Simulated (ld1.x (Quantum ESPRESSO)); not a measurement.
# W: generating and testing a PAW potential

Aim: build the potential from the settings below, then test how well it stands in for the atom: other configurations, scattering, ghost states and the plane-wave cutoff that it needs.

The numbers are computed with ld1.x (Quantum ESPRESSO) 7.5 (LDA (PW92), scalar-relativistic, spin-unpolarised reference atom).

### Step 1. The atom and the settings

Typed settings, in words:

```json
{"element": "tungsten (W, Z = 74)", "type": "PAW", "frozen core": "[Kr] 4d10", "valence charge": "28", "reference configuration": "4f14 5s2 5p6 5d4 6s2 6p0", "partial waves": "5s (bound): rcut 1.50, rcutus 1.90 bohr; 6s (bound): rcut 1.50, rcutus 1.90 bohr; 5p (bound): rcut 1.70, rcutus 1.90 bohr; 6p (bound, empty): rcut 1.70, rcutus 1.90 bohr; 5d (bound): rcut 1.75, rcutus 2.20 bohr; 5d channel at 0.3 Ry: rcut 1.75, rcutus 2.20 bohr; 4f (bound): rcut 1.05, rcutus 1.15 bohr; 4f channel at -0.2 Ry: rcut 1.05, rcutus 1.15 bohr", "local potential": "all-electron potential smoothed inside 1.15 bohr (lloc = -1)", "core correction": "Bessel-smoothed model core inside 0.75 bohr", "augmentation charge": "BESSEL, radius 1.15 bohr"}
```

### Step 2. The generation run

W.in

```
 &input
   title='W', zed=74., rel=1, dft='PW', iswitch=3,
   config='[Xe] 4f14 5d4 6s2 6p0',
   nld=4, rlderiv=2.40, eminld=-8.0, emaxld=5.0, deld=0.04
 /
 &inputp
   pseudotype=3, lpaw=.true., tm=.true., lloc=-1, rcloc=1.15,
   nlcc=.true., new_core_ps=.true., rcore=0.75,
   which_augfun='BESSEL', rmatch_augfun=1.15,
   file_pseudopw='W.UPF', file_wfcaegen='ae.wfc', file_wfcncgen='nc.wfc', file_beta='beta', file_chi='chi', file_wfcusgen='us.wfc'
 /
8
5S  1  0   2.00   0.00  1.50  1.90  0.0
6S  2  0   2.00   0.00  1.50  1.90  0.0
5P  2  1   6.00   0.00  1.70  1.90  0.0
6P  3  1   0.00   0.00  1.70  1.90  0.0
5D  3  2   4.00   0.00  1.75  2.20  0.0
5D  3  2   0.00   0.30  1.75  2.20  0.0
4F  4  3  14.00   0.00  1.05  1.15  0.0
4F  4  3   0.00  -0.20  1.05  1.15  0.0
 &test
   configts(1)='4f14 5s2 5p6 5d4 6s2 6p0'
 /
```

Run with:

```console
$ ld1.x < W.in > W.out
```

Output in W.out (without the banner and most projector matrices):

```text
     Program LD1 v.7.5
     --------------------------- All-electron run ----------------------------

     W
     scalar relativistic calculation

     atomic number is 74.00
     dft =PW   lsd =0 sic =0 latt =0  beta=0.20 tr2=1.0E-14
     Exchange-correlation= PW
                           (   1   4   0   0   0   0   0)
     mesh =1273 r(mesh) =  99.08072 a.u. xmin = -7.00 dx = 0.01250
     1 Ry =  13.60569312 eV, c = 137.03599908

     n l     nl                  e(Ry)          e(Ha)          e(eV)
     1 0     1S 1( 2.00)     -5103.7240     -2551.8620    -69439.7028
     2 0     2S 1( 2.00)      -880.9785      -440.4892    -11986.3226
     2 1     2P 1( 6.00)      -770.7235      -385.3618    -10486.2276
     3 0     3S 1( 2.00)      -202.8579      -101.4290     -2760.0225
     3 1     3P 1( 6.00)      -170.2140       -85.1070     -2315.8792
     4 0     4S 1( 2.00)       -41.7991       -20.8996      -568.7063
     4 1     4P 1( 6.00)       -31.0871       -15.5435      -422.9614
     3 2     3D 1(10.00)      -132.6099       -66.3050     -1804.2500
     5 0     5S 1( 2.00)        -5.8283        -2.9142       -79.2981
     5 1     5P 1( 6.00)        -3.1888        -1.5944       -43.3859
     4 2     4D 1(10.00)       -17.5113        -8.7557      -238.2538
     4 3     4F 1(14.00)        -2.4594        -1.2297       -33.4614
     5 2     5D 1( 4.00)        -0.3439        -0.1720        -4.6793
     6 0     6S 1( 2.00)        -0.4339        -0.2169        -5.9032
     6 1     6P 1( 0.00)        -0.1075        -0.0538        -1.4629

     final scf error:  9.5E-15 reached in  31 iterations

     Etot =  -32266.189607 Ry,  -16133.094803 Ha, -439003.874037 eV

     Ekin =   35550.584431 Ry,   17775.292216 Ha,  483690.342117 eV
     Encl =  -79801.972058 Ry,  -39900.986029 Ha,-1085761.142435 eV
     Eh   =   12611.759538 Ry,    6305.879769 Ha,  171591.730010 eV
     Exc  =    -626.561517 Ry,    -313.280759 Ha,   -8524.803730 eV

     normalization and overlap integrals

     s(1S/1S) =  1.000000  <r> =   0.0184  <r2> =    0.0005  r(max) =   0.0115
     s(2S/2S) =  1.000000  <r> =   0.0776  <r2> =    0.0071  r(max) =   0.0661
     s(2P/2P) =  1.000000  <r> =   0.0695  <r2> =    0.0059  r(max) =   0.0541
     s(3S/3S) =  1.000000  <r> =   0.2012  <r2> =    0.0463  r(max) =   0.1865
     s(3P/3P) =  1.000000  <r> =   0.2014  <r2> =    0.0470  r(max) =   0.1842
     s(4S/4S) =  1.000000  <r> =   0.4498  <r2> =    0.2284  r(max) =   0.4204
     s(4P/4P) =  1.000000  <r> =   0.4783  <r2> =    0.2603  r(max) =   0.4419
     s(3D/3D) =  1.000000  <r> =   0.1824  <r2> =    0.0390  r(max) =   0.1490
     s(5S/5S) =  1.000000  <r> =   1.0662  <r2> =    1.2782  r(max) =   0.9593
     s(5P/5P) =  1.000000  <r> =   1.2492  <r2> =    1.7719  r(max) =   1.0870
     s(4D/4D) =  1.000000  <r> =   0.5116  <r2> =    0.3034  r(max) =   0.4531
     s(4F/4F) =  1.000000  <r> =   0.6078  <r2> =    0.4644  r(max) =   0.4257
     s(5D/5D) =  1.000000  <r> =   2.0692  <r2> =    5.2456  r(max) =   1.5045
     s(6S/6S) =  1.000000  <r> =   3.1581  <r2> =   11.3922  r(max) =   2.6404
     s(6P/6P) =  1.000000  <r> =   4.7126  <r2> =   26.0015  r(max) =   3.7469

     ------------------------ End of All-electron run ------------------------

     --------------------- Generating PAW atomic setup --------------------

      Generating local potential from pseudized AE potential:
      Matching radius rcloc =   1.1500

      Local pseudo, rcloc= 1.157 Estimated cut-off energy=    18.63 Ry

      Computing core charge for nlcc:

       r > 0.76 : true rho core
      Core charge pseudized with two Bessel functions
      Integrated core pseudo-charge :  22.62
      Wfc-us  5S rcutus= 1.908  Estimated cut-off energy=    15.63 Ry
      Wfc-us  6S rcutus= 1.908  Estimated cut-off energy=    31.81 Ry
      Wfc-us  5P rcutus= 1.908  Estimated cut-off energy=    23.37 Ry
      Wfc-us  6P rcutus= 1.908  Estimated cut-off energy=    42.75 Ry
      Wfc-us  5D rcutus= 2.217  Estimated cut-off energy=    23.42 Ry
      Wfc-us  5D rcutus= 2.217  Estimated cut-off energy=    26.76 Ry
      Wfc-us  4F rcutus= 1.157  Estimated cut-off energy=   120.85 Ry
      Wfc-us  4F rcutus= 1.157  Estimated cut-off energy=   197.37 Ry

     Required augmentation: BESSEL   radius:    1.150000
     Suggested rho cutoff for augmentation: 115.46 Ry

     Estimated PAW energy =-1290.374130 Ryd

     The PAW screened D coefficients
    14.20418    11.34826     0.00000     0.00000     0.00000     0.00000
     0.00000     0.00000
    11.34826     7.78915     0.00000     0.00000     0.00000     0.00000
     0.00000     0.00000
     0.00000     0.00000     3.11760     2.02121     0.00000     0.00000
     0.00000     0.00000
     0.00000     0.00000     2.02121     0.89493     0.00000     0.00000
     0.00000     0.00000
     0.00000     0.00000     0.00000     0.00000     0.27055     0.22035
     0.00000     0.00000
     0.00000     0.00000     0.00000     0.00000     0.22035     0.18003
     0.00000     0.00000
     0.00000     0.00000     0.00000     0.00000     0.00000     0.00000
    -4.54705    -3.31323
     0.00000     0.00000     0.00000     0.00000     0.00000     0.00000
    -3.31323    -6.27685

     The PAW descreened D coefficients (US)
     5.54884    -0.89938     0.00000     0.00000     0.00000     0.00000
     0.00000     0.00000
    -0.89938    -1.25107     0.00000     0.00000     0.00000     0.00000
     0.00000     0.00000
     0.00000     0.00000     3.54716    -1.84033     0.00000     0.00000
     0.00000     0.00000
     0.00000     0.00000    -1.84033    -1.38346     0.00000     0.00000
     0.00000     0.00000
     0.00000     0.00000     0.00000     0.00000     3.57408     2.69446
     0.00000     0.00000
     0.00000     0.00000     0.00000     0.00000     2.69446     2.01653
     0.00000     0.00000
     0.00000     0.00000     0.00000     0.00000     0.00000     0.00000
     9.33406     0.95362
     0.00000     0.00000     0.00000     0.00000     0.00000     0.00000
     0.95362    -7.61164

     ------------------- End of pseudopotential generation -------------------

     [... the all-electron block is printed once more ...]


     Computing logarithmic derivative in   2.40417
     Computing logarithmic derivative in   2.40417
     Computing the partial wave expansion
     R is outside the sphere for l=    0 j= 0.00
     R is outside the sphere for l=    0 j= 0.00
     R is outside the sphere for l=    1 j= 0.00
     R is outside the sphere for l=    1 j= 0.00
     R is outside the sphere for l=    2 j= 0.00
     R is outside the sphere for l=    2 j= 0.00
     R is outside the sphere for l=    3 j= 0.00
     R is outside the sphere for l=    3 j= 0.00

     ---------------------- Testing the pseudopotential ----------------------

     W
     scalar relativistic calculation

     atomic number is 74.00   valence charge is 28.00
     dft = SLA  PW   NOGX NOGC   lsd =0 sic =0 latt =0  beta=0.20 tr2=1.0E-14
     mesh =1273 r(mesh) =  99.08072 xmin = -7.00 dx = 0.01250

     n l     nl             e AE (Ry)        e PS (Ry)    De AE-PS (Ry)
     4 3     4F   1(14.00)       -2.45937       -2.45927       -0.00009
     1 0     5S   1( 2.00)       -5.82830       -5.82827       -0.00003
     2 1     5P   1( 6.00)       -3.18880       -3.18879       -0.00002
     3 2     5D   1( 4.00)       -0.34392       -0.34391       -0.00001
     2 0     6S   1( 2.00)       -0.43387       -0.43388        0.00000
     3 1     6P   1( 0.00)       -0.10752       -0.10753        0.00000

     eps = 5.9E-15  iter = 11

     Etot =  -32266.189607 Ry,  -16133.094803 Ha, -439003.874037 eV
     Etotps = -1290.374027 Ry,    -645.187014 Ha,  -17556.433030 eV

     Ekin =    1284.374735 Ry,     642.187368 Ha,   17474.808503 eV
     Encl =   -2645.678295 Ry,   -1322.839147 Ha,  -35996.286983 eV
     Ehrt =     697.491388 Ry,     348.745694 Ha,    9489.853784 eV
     Ecxc =    -626.561856 Ry,    -313.280928 Ha,   -8524.808334 eV
     (Ecc =     -91.637466 Ry,     -45.818733 Ha,   -1246.791242 eV)

     ---------------------- End of pseudopotential test ----------------------
```

Wall time 2.2 s (1 thread of Neoverse-V1, shared host). This counts the later configuration tests of the new file too.

All-electron and pseudo partial waves u(r) = r·R(r), from the program's wave files:

```
r (bohr)    6p AE    6p PS
   0.110  -0.0571  -0.0174
   0.220  -0.0125  -0.0662
   0.330   0.1094  -0.1373
   0.440   0.0986  -0.2175
   0.550   0.0094  -0.2921
   0.660  -0.0878  -0.3484
   0.770  -0.1593  -0.3772
   0.880  -0.1967  -0.3751
   0.990  -0.2030  -0.3437
   1.100  -0.1850  -0.2892
   1.210  -0.1500  -0.2203
   1.320  -0.1042  -0.1458
   1.430  -0.0524  -0.0728
   1.540   0.0020  -0.0056
   1.650   0.0563   0.0546
   1.760   0.1090   0.1089
   1.870   0.1588   0.1588
   1.980   0.2053   0.2053
   2.090   0.2480   0.2480
   2.200   0.2867   0.2867
   2.310   0.3216   0.3216
   2.420   0.3527   0.3527
   2.530   0.3801   0.3801
   2.640   0.4041   0.4041
   2.750   0.4248   0.4248
   2.860   0.4425   0.4425
```

### Step 3. Configuration tests

W.test.in

```
 &input
   title='W', zed=74., rel=1, dft='PW', iswitch=2,
   config='[Xe] 4f14 5d4 6s2 6p0'
 /
 &test
   file_pseudo='W.UPF', nconf=10,
   configts(1)='4f14 5s2 5p6 5d4 6s2 6p0',
   configts(2)='4f14 5s2 5p6 5d4 6s1 6p0',
   configts(3)='4f14 5s2 5p6 5d4 6s0 6p0',
   configts(4)='4f14 5s2 5p6 5d3 6s0 6p0',
   configts(5)='4f14 5s2 5p6 5d2 6s0 6p0',
   configts(6)='4f14 5s1 5p6 5d4 6s2 6p0',
   configts(7)='4f14 5s2 5p6 5d4 6s1.5 6p0',
   configts(8)='4f14 5s2 5p6 5d4 6s0 6p2',
   configts(9)='4f14 5s2 5p6 5d4 6s2 6p0', lsdts(9)=1,
   configts(10)='4f14 5s2 5p6 5d4 6s1 6p0', lsdts(10)=1
 /
```

Run with:

```console
$ ld1.x < W.test.in > W.test.out
```

W.test.out, the pseudopotential blocks:

```text
     ---------------------- Testing the pseudopotential ----------------------

     W
     scalar relativistic calculation

     atomic number is 74.00   valence charge is 28.00
     dft =SLA  PW   NOGX NOGC   lsd =0 sic =0 latt =0  beta=0.20 tr2=1.0E-14
     mesh =1273 r(mesh) =  99.08072 xmin = -7.00 dx = 0.01250

     n l     nl             e AE (Ry)        e PS (Ry)    De AE-PS (Ry)
     4 3     4F   1(14.00)       -2.45937       -2.45927       -0.00009
     1 0     5S   1( 2.00)       -5.82830       -5.82827       -0.00003
     2 1     5P   1( 6.00)       -3.18880       -3.18879       -0.00002
     3 2     5D   1( 4.00)       -0.34392       -0.34391       -0.00001
     2 0     6S   1( 2.00)       -0.43387       -0.43388        0.00000
     3 1     6P   1( 0.00)       -0.10752       -0.10753        0.00000

     eps = 5.9E-15  iter = 11

     Etot =  -32266.189607 Ry,  -16133.094803 Ha, -439003.874037 eV
     Etotps = -1290.374027 Ry,    -645.187014 Ha,  -17556.433030 eV

     Ekin =    1284.374735 Ry,     642.187368 Ha,   17474.808503 eV
     Encl =   -2645.678295 Ry,   -1322.839147 Ha,  -35996.286983 eV
     Ehrt =     697.491388 Ry,     348.745694 Ha,    9489.853784 eV
     Ecxc =    -626.561856 Ry,    -313.280928 Ha,   -8524.808334 eV
     (Ecc =     -91.637466 Ry,     -45.818733 Ha,   -1246.791242 eV)

     ---------------------- End of pseudopotential test ----------------------

     ---------------------- Testing the pseudopotential ----------------------

     W
     scalar relativistic calculation

     atomic number is 74.00   valence charge is 28.00
     dft =SLA  PW   NOGX NOGC   lsd =0 sic =0 latt =0  beta=0.20 tr2=1.0E-14
     mesh =1273 r(mesh) =  99.08072 xmin = -7.00 dx = 0.01250

     n l     nl             e AE (Ry)        e PS (Ry)    De AE-PS (Ry)
     4 3     4F   1(14.00)       -3.01580       -3.00892       -0.00687  !
     1 0     5S   1( 2.00)       -6.38470       -6.38323       -0.00148
     2 1     5P   1( 6.00)       -3.74601       -3.74549       -0.00052
     3 2     5D   1( 4.00)       -0.88164       -0.88175        0.00011
     2 0     6S   1( 1.00)       -0.91714       -0.91688       -0.00026
     3 1     6P   1( 0.00)       -0.51389       -0.51419        0.00030

     eps = 1.9E-16  iter = 14

     Etot =  -32265.518907 Ry,  -16132.759454 Ha, -438994.748703 eV
     Etotps = -1289.703188 Ry,    -644.851594 Ha,  -17547.305798 eV
     dEtot_ae =       0.670700 Ry
     dEtot_ps =       0.670839 Ry,   Delta E=      -0.000140 Ry

     Ekin =    1284.447946 Ry,     642.223973 Ha,   17475.804585 eV
     Encl =   -2630.313416 Ry,   -1315.156708 Ha,  -35787.237155 eV
     Ehrt =     682.355949 Ry,     341.177975 Ha,    9283.925649 eV
     Ecxc =    -626.193668 Ry,    -313.096834 Ha,   -8519.798877 eV
     (Ecc =     -91.637466 Ry,     -45.818733 Ha,   -1246.791242 eV)

     ---------------------- End of pseudopotential test ----------------------

     ---------------------- Testing the pseudopotential ----------------------

     W
     scalar relativistic calculation

     atomic number is 74.00   valence charge is 28.00
     dft =SLA  PW   NOGX NOGC   lsd =0 sic =0 latt =0  beta=0.20 tr2=1.0E-14
     mesh =1273 r(mesh) =  99.08072 xmin = -7.00 dx = 0.01250

     n l     nl             e AE (Ry)        e PS (Ry)    De AE-PS (Ry)
     4 3     4F   1(14.00)       -3.65219       -3.63421       -0.01798  !
     1 0     5S   1( 2.00)       -7.01958       -7.01510       -0.00448
     2 1     5P   1( 6.00)       -4.37973       -4.37758       -0.00215
     3 2     5D   1( 4.00)       -1.48444       -1.48420       -0.00025
     2 0     6S   1( 0.00)       -1.44326       -1.44210       -0.00116
     3 1     6P   1( 0.00)       -0.96766       -0.96838        0.00071

     eps = 4.5E-16  iter = 15

     Etot =  -32264.341576 Ry,  -16132.170788 Ha, -438978.730305 eV
     Etotps = -1288.526106 Ry,    -644.263053 Ha,  -17531.290776 eV
     dEtot_ae =       1.848030 Ry
     dEtot_ps =       1.847922 Ry,   Delta E=       0.000109 Ry

     Ekin =    1284.433856 Ry,     642.216928 Ha,   17475.612882 eV
     Encl =   -2612.905337 Ry,   -1306.452669 Ha,  -35550.388176 eV
     Ehrt =     665.745070 Ry,     332.872535 Ha,    9057.923119 eV
     Ecxc =    -625.799695 Ry,    -312.899847 Ha,   -8514.438601 eV
     (Ecc =     -91.637466 Ry,     -45.818733 Ha,   -1246.791242 eV)

     ---------------------- End of pseudopotential test ----------------------

     ---------------------- Testing the pseudopotential ----------------------

     W
     scalar relativistic calculation

     atomic number is 74.00   valence charge is 28.00
     dft =SLA  PW   NOGX NOGC   lsd =0 sic =0 latt =0  beta=0.20 tr2=1.0E-14
     mesh =1273 r(mesh) =  99.08072 xmin = -7.00 dx = 0.01250

     n l     nl             e AE (Ry)        e PS (Ry)    De AE-PS (Ry)
     4 3     4F   1(14.00)       -4.60528       -4.57979       -0.02549  !
     1 0     5S   1( 2.00)       -7.96058       -7.95439       -0.00619  !
     2 1     5P   1( 6.00)       -5.30081       -5.29777       -0.00304
     3 2     5D   1( 3.00)       -2.31060       -2.31005       -0.00055
     2 0     6S   1( 0.00)       -2.10579       -2.10336       -0.00243
     3 1     6P   1( 0.00)       -1.53860       -1.54059        0.00199

     eps = 8.0E-15  iter = 17

     Etot =  -32262.452289 Ry,  -16131.226144 Ha, -438953.025236 eV
     Etotps = -1286.636884 Ry,    -643.318442 Ha,  -17505.586602 eV
     dEtot_ae =       3.737318 Ry
     dEtot_ps =       3.737144 Ry,   Delta E=       0.000174 Ry

     Ekin =    1283.446427 Ry,     641.723214 Ha,   17462.178228 eV
     Encl =   -2587.054513 Ry,   -1293.527257 Ha,  -35198.669802 eV
     Ehrt =     641.962694 Ry,     320.981347 Ha,    8734.347417 eV
     Ecxc =    -624.991492 Ry,    -312.495746 Ha,   -8503.442445 eV
     (Ecc =     -91.637466 Ry,     -45.818733 Ha,   -1246.791242 eV)

     ---------------------- End of pseudopotential test ----------------------
```

6 tests gave no usable energy difference (4f14 5s2 5p6 5d2 6s0 6p0; 4f14 5s1 5p6 5d4 6s2 6p0; 4f14 5s2 5p6 5d4 6s1.5 6p0; 4f14 5s2 5p6 5d4 6s0 6p2); the test run stopped with "negative rho".

The tests as a table, with energies relative to 4f14 5s2 5p6 5d4 6s2 6p0.

| valence configuration | charge | ΔE all-electron (eV) | error AE − PS (meV) |
| --- | --- | --- | --- |
| 4f14 5s2 5p6 5d4 6s1 6p0 | +1 | 9.125 | -1.9 |
| 4f14 5s2 5p6 5d4 6s0 6p0 | +2 | 25.144 | +1.5 |
| 4f14 5s2 5p6 5d3 6s0 6p0 | +3 | 50.849 | +2.4 |

### Step 4. Does it scatter like the atom?

Taken from the files of the generation run. The phase is arctan(r·u′/u) with u = r·R, unwrapped, with energies in Ry. A pole is an energy at which the radial function vanishes at the test radius. The pseudo phase is shifted by a multiple of π to meet the all-electron one at the reference energy. Levels narrower than the energy grid can be missing from the poles. Left out: p, where the overlap operator is not positive , so their phases aren't trusted. The last column is the largest difference on the grid between −1 and +1 Ry.

```tsv
channel	radius (bohr)	reference (Ry)	poles AE	poles PS	window around the reference with phases within 0.05 rad (Ry)	largest difference near zero (rad)
s	2.40	-0.43	-5.77, 3.38	-5.77, -4.99, 3.71	above -4.9	0.011
d	2.40	-0.34	0.59	0.59	below 3.6	0.000
f	2.40	-2.46	-2.46, 4.60	-2.46, 4.60	the whole range	0.000
```

Phases (rad) along the scan:

```
E (Ry)    s AE    s PS    d AE    d PS
 -8.00   1.404   4.544   1.421   1.421
 -7.52   1.395   4.535   1.416   1.415
 -7.04   1.383   4.523   1.410   1.410
 -6.56   1.364   4.502   1.404   1.404
 -6.08   1.286   4.420   1.397   1.397
 -5.60  -1.694   1.441   1.389   1.389
 -5.12  -1.751   1.339   1.379   1.379
 -4.64  -1.774  -1.759   1.369   1.368
 -4.16  -1.795  -1.787   1.355   1.355
 -3.68  -1.818  -1.812   1.339   1.339
 -3.20  -1.845  -1.840   1.318   1.317
 -2.72  -1.880  -1.876   1.289   1.289
 -2.24  -1.928  -1.924   1.247   1.247
 -1.76  -2.000  -1.997   1.177   1.177
 -1.28  -2.119  -2.117   1.031   1.031
 -0.80  -2.350  -2.349   0.547   0.547
 -0.32  -2.865  -2.864  -0.903  -0.903
  0.16  -3.678  -3.672  -1.421  -1.421
  0.64  -4.181  -4.171  -1.583  -1.583
  1.12  -4.407  -4.396  -1.672  -1.672
  1.60  -4.526  -4.514  -1.743  -1.743
  2.08  -4.599  -4.587  -1.815  -1.817
  2.56  -4.650  -4.636  -1.909  -1.912
  3.04  -4.689  -4.673  -2.058  -2.068
  3.52  -4.721  -4.702  -2.359  -2.396
  4.00  -4.749  -4.727  -3.049  -3.161
  4.48  -4.775  -4.748  -3.861  -3.954
  4.96  -4.802  -4.769  -4.242  -4.297
```

### Step 5. Plane-wave convergence, by spherical Bessel functions

This step uses the generator's waves and projectors in a separate script. Basis: spherical Bessel functions vanishing at 20 bohr, q² up to the cutoff; potential fixed at the reference.

No cutoffs are read. The overlap operator is not positive in p (lowest eigenvalue -0.122), so the test is not defined there. Ghost test: ghost state, bound below the all-electron valence or empty levels of the same l: s at -68.2 eV (p not tested).

### Step 6. What came out

| quantity | value |
| --- | --- |
| cutoffs | not determined |
| bound ghosts | s at -68.17 eV |
| largest test error (AE − PS) | +2.4 meV, for 4f14 5s2 5p6 5d3 6s0 6p0 (6 tests unsolved) |
| largest phase difference near zero energy, channels read | 0.011 rad |
| lowest eigenvalue of the overlap (Bessel basis) | -0.122 (p) |

A bound ghost (s) makes it unfit for use: electrons can fall into a state that the atom doesn't have. The overlap operator is not positive definite in p, so a plane-wave run would break down once the basis is large enough. By total energies transferability is very good where solved: the largest error is 2.4 meV on 50.8 eV, for 4f14 5s2 5p6 5d3 6s0 6p0. Atomic tests can pass in spite of a ghost, since they solve only for the levels asked. The test run broke off, so the later configurations were never tried; the verdict rests on few tests. No cutoffs are read. Near zero energy the phases of the channels with partial waves that could be evaluated agree within 0.011 rad. The pseudo curves have a pole with no partner nearby in the atom's: s at -4.99 Ry.
